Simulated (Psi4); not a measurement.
# r2SCAN/def2-TZVPP run of GeF2 (SMILES [F][Ge][F])

What is the energy change on altering one bond length of GeF2 at r2SCAN/def2-TZVPP? 

Program for the calculation: Psi4 1.11.

**1. The molecule**

The species is GeF2 (3 atoms), meant as a singlet with charge 0. SMILES: `[F][Ge][F]`. Geometry: relaxed at PBE0-D4/def2-TZVP.

Bond lengths: F1–Ge2 1.745 Å, Ge2–F3 1.745 Å. Angles: F1–Ge2–F3 97.2°.

**2. Energy and forces at r2SCAN/def2-TZVPP**

job.py reads:

```python
import psi4

psi4.set_memory('1600 MB')
psi4.set_num_threads(1)
psi4.core.set_output_file('run.log', False)

m = psi4.geometry("""
F     -0.675900    -1.101800    -0.497500
Ge     0.637500    -0.295200     0.320200
F      0.027600     1.332100     0.164100
symmetry c1
""")

psi4.set_options({
    'basis': 'def2-TZVPP',
    'puream': True,
    'e_convergence': 1e-09,
    'd_convergence': 1e-08,
    'scf_type': 'pk',
    'dft_radial_points': 99,
    'dft_spherical_points': 590,
})

E, wfn = psi4.gradient('r2scan', return_wfn=True)
psi4.oeprop(wfn, 'MAYER_INDICES', 'DIPOLE', 'LOWDIN_CHARGES', title='R2SCAN')
print('gradient / Eh bohr^-1')
print(E.np.round(6))
print(f'energy = {wfn.energy():.10f} Eh')
for k, v in sorted(psi4.core.scalar_variables().items()):
    print(f'{k:45s} {v:18.10f}')
```

The run is started by

```console
python job.py
```

run.log:

```text
[...]
  Running in c1 symmetry.
[...]
  Nuclear repulsion =  191.062717603408373
[...]
  Multiplicity = 1
[...]
  Nalpha       = 25
  Nbeta        = 25
[...]
    Number of basis functions: 110
[...]
   @RKS iter   1: -2275.44090681566695   -2.17206e+00   2.71361e-02 DIIS/ADIIS
[...]
   @RKS iter  12: -2276.76979936971065   -1.36424e-12   1.25644e-09 DIIS
[...]
    Orbital Energies [Eh]
    ---------------------
    Doubly Occupied:
       1A   -398.208127     2A    -49.641721     3A    -44.133268
       4A    -44.131054     5A    -44.130226     6A    -24.469685
       7A    -24.469670     8A     -6.210512     9A     -4.366876
      10A     -4.360596    11A     -4.356999    12A     -1.195859
      13A     -1.189358    14A     -1.175905    15A     -1.173124
      16A     -1.168350    17A     -1.117072    18A     -1.086239
      19A     -0.515365    20A     -0.421053    21A     -0.393327
      22A     -0.391748    23A     -0.369162    24A     -0.354868
      25A     -0.293420
[...]
  @RKS Final Energy: -2276.76979936971065
   => Energetics <=
    Nuclear Repulsion Energy =            191.0627176034083732
    One-Electron Energy =               -3554.7171749880108109
    Two-Electron Energy =                1186.8331073475553694
    DFT Exchange-Correlation Energy =     -99.9484493326640262
    Empirical Dispersion Energy =           0.0000000000000000
    VV10 Nonlocal Energy =                  0.0000000000000000
    Total Energy =                      -2276.7697993697106540
[...]
  -Total Gradient:
     Atom            X                  Y                   Z
    ------   -----------------  -----------------  -----------------
       1        0.000547781154    -0.000234280775     0.000000000000
       2       -0.000932520032     0.000336098222     0.000000000000
       3        0.000554850378    -0.000166656888     0.000000000000
[...]
 Multipole Moments:
 ------------------------------------------------------------------------------------
     Multipole            Electronic (a.u.)      Nuclear  (a.u.)        Total (a.u.)
 ------------------------------------------------------------------------------------
 L = 1.  Multiply by 2.5417464519 to convert [e a0] to [Debye]
 Dipole X            :          2.9348129           -2.0857990            0.8490139
 Dipole Y            :         -1.1234680            0.7983941           -0.3250738
 Dipole Z            :         -0.0000000            0.0000000           -0.0000000
 Magnitude           :                                                    0.9091192
[...]
```

Standard output:

```text
gradient / Eh bohr^-1
[[ 0.000548 -0.000234  0.      ]
 [-0.000933  0.000336  0.      ]
 [ 0.000555 -0.000167  0.      ]]
energy = -2276.7697993697 Eh
CURRENT ENERGY                                  -2276.7697993697
CURRENT REFERENCE ENERGY                        -2276.7697993697
DD SOLVATION ENERGY                                 0.0000000000
DFT FUNCTIONAL TOTAL ENERGY                     -2276.7697993697
DFT TOTAL ENERGY                                -2276.7697993697
DFT VV10 ENERGY                                     0.0000000000
DFT XC ENERGY                                     -99.9484493327
GRID ELECTRONS ALPHA                               25.0000003845
GRID ELECTRONS BETA                                25.0000003845
GRID ELECTRONS TOTAL                               50.0000007689
NUCLEAR REPULSION ENERGY                          191.0627176034
ONE-ELECTRON ENERGY                             -3554.7171749880
PCM POLARIZATION ENERGY                             0.0000000000
PE ENERGY                                           0.0000000000
SCF ITERATION ENERGY                            -2276.7697993697
SCF ITERATIONS                                     12.0000000000
SCF TOTAL ENERGY                                -2276.7697993697
TWO-ELECTRON ENERGY                              1186.8331073476
XC GRID RADIAL POINTS                              99.0000000000
XC GRID SPHERICAL POINTS                          590.0000000000
XC GRID TOTAL POINTS                           167328.0000000000
```

Run time: 33 s. Hardware: 1 thread of Intel Xeon Platinum 8488C (Sapphire Rapids), shared host; peak memory 0.55 GiB.

**3. The distorted shape: the energy at r2SCAN/def2-TZVPP**

calc.dat reads:

```
memory 1600 mb

molecule mol {
  0 1
  F     -0.872912    -1.222792    -0.620157
  Ge     0.637500    -0.295200     0.320200
  F      0.027600     1.332100     0.164100
  symmetry c1
  no_reorient
  no_com
}

set globals {
  basis def2-TZVPP
  puream true
  e_convergence 1e-09
  d_convergence 1e-08
  scf_type pk
  dft_radial_points 99
  dft_spherical_points 590
}

e_tot, wfn = energy('r2scan', return_wfn=True)
oeprop(wfn, 'MAYER_INDICES', 'QUADRUPOLE', 'WIBERG_LOWDIN_INDICES', title='R2SCAN')
print_variables()
```

The run is started by

```console
psi4 -i calc.dat -o calc.out -n 1
```

calc.out:

```text
[...]
  Running in c1 symmetry.
[...]
  Nuclear repulsion =  178.498649610098312
[...]
  Multiplicity = 1
[...]
  Nalpha       = 25
  Nbeta        = 25
[...]
    Number of basis functions: 110
[...]
   @RKS iter   1: -2275.44555611176247   -2.38154e+00   2.69454e-02 ADIIS/DIIS
[...]
   @RKS iter  12: -2276.74929749711464   -5.00222e-12   5.65409e-09 DIIS
[...]
    Orbital Energies [Eh]
    ---------------------
    Doubly Occupied:
       1A   -398.232504     2A    -49.665341     3A    -44.156733
       4A    -44.155105     5A    -44.153971     6A    -24.487941
       7A    -24.428617     8A     -6.231684     9A     -4.387556
      10A     -4.381671    11A     -4.378489    12A     -1.211767
      13A     -1.196676    14A     -1.196001    15A     -1.193786
      16A     -1.189063    17A     -1.118380    18A     -1.050150
      19A     -0.515348    20A     -0.401125    21A     -0.397759
      22A     -0.387474    23A     -0.323774    24A     -0.319258
      25A     -0.302288
[...]
  @RKS Final Energy: -2276.74929749711464
   => Energetics <=
    Nuclear Repulsion Energy =            178.4986496100983118
    One-Electron Energy =               -3529.3183821153443205
    Two-Electron Energy =                1173.9440016433291021
    DFT Exchange-Correlation Energy =     -99.8735666351975766
    Empirical Dispersion Energy =           0.0000000000000000
    VV10 Nonlocal Energy =                  0.0000000000000000
    Total Energy =                      -2276.7492974971146396
[...]
 Multipole Moments:
 ------------------------------------------------------------------------------------
     Multipole            Electronic (a.u.)      Nuclear  (a.u.)        Total (a.u.)
 ------------------------------------------------------------------------------------
 L = 1.  Multiply by 2.5417464519 to convert [e a0] to [Debye]
 Dipole X            :        -22.9736352           24.1737394            1.2001042
 Dipole Y            :         15.9697841          -15.9920492           -0.0222651
 Dipole Z            :        -10.9441343           11.6064843            0.6623500
 Magnitude           :                                                    1.3709316
 L = 2.  Multiply by 1.3450342976 to convert [e a0^2] to [Debye ang]
 Quadrupole XX       :        -90.2229018           70.9557514          -19.2671504
 Quadrupole XY       :        -15.4499163           13.9818684           -1.4680478
[...]
```

Wall time 27 s (1 thread of Intel Xeon Platinum 8488C (Sapphire Rapids), shared host); peak memory 0.56 GiB.

**4. Results**

At r2SCAN/def2-TZVPP:

```
                                                          quantity           value
                                         first shape: total energy  -2276.76980 Eh
                                        first shape: dipole moment          2.31 D
                                          first shape: HOMO energy        -7.98 eV
                                          first shape: LUMO energy        -3.31 eV
                                        first shape: HOMO–LUMO gap         4.68 eV
                             first shape: largest force on an atom      0.051 eV/Å
                                     distorted shape: total energy  -2276.74930 Eh
                                    distorted shape: dipole moment          3.48 D
                                      distorted shape: HOMO energy        -8.23 eV
                                      distorted shape: LUMO energy        -3.84 eV
                                    distorted shape: HOMO–LUMO gap         4.39 eV
energy change with the F1–Ge2 bond stretched from 1.745 to 2.007 Å        0.558 eV
```

What this shows: With the F1–Ge2 bond stretched from 1.745 to 2.007 Å the energy rises by 0.56 eV (53.8 kJ/mol). The first shape isn't relaxed at this level, so the change isn't measured from a minimum.
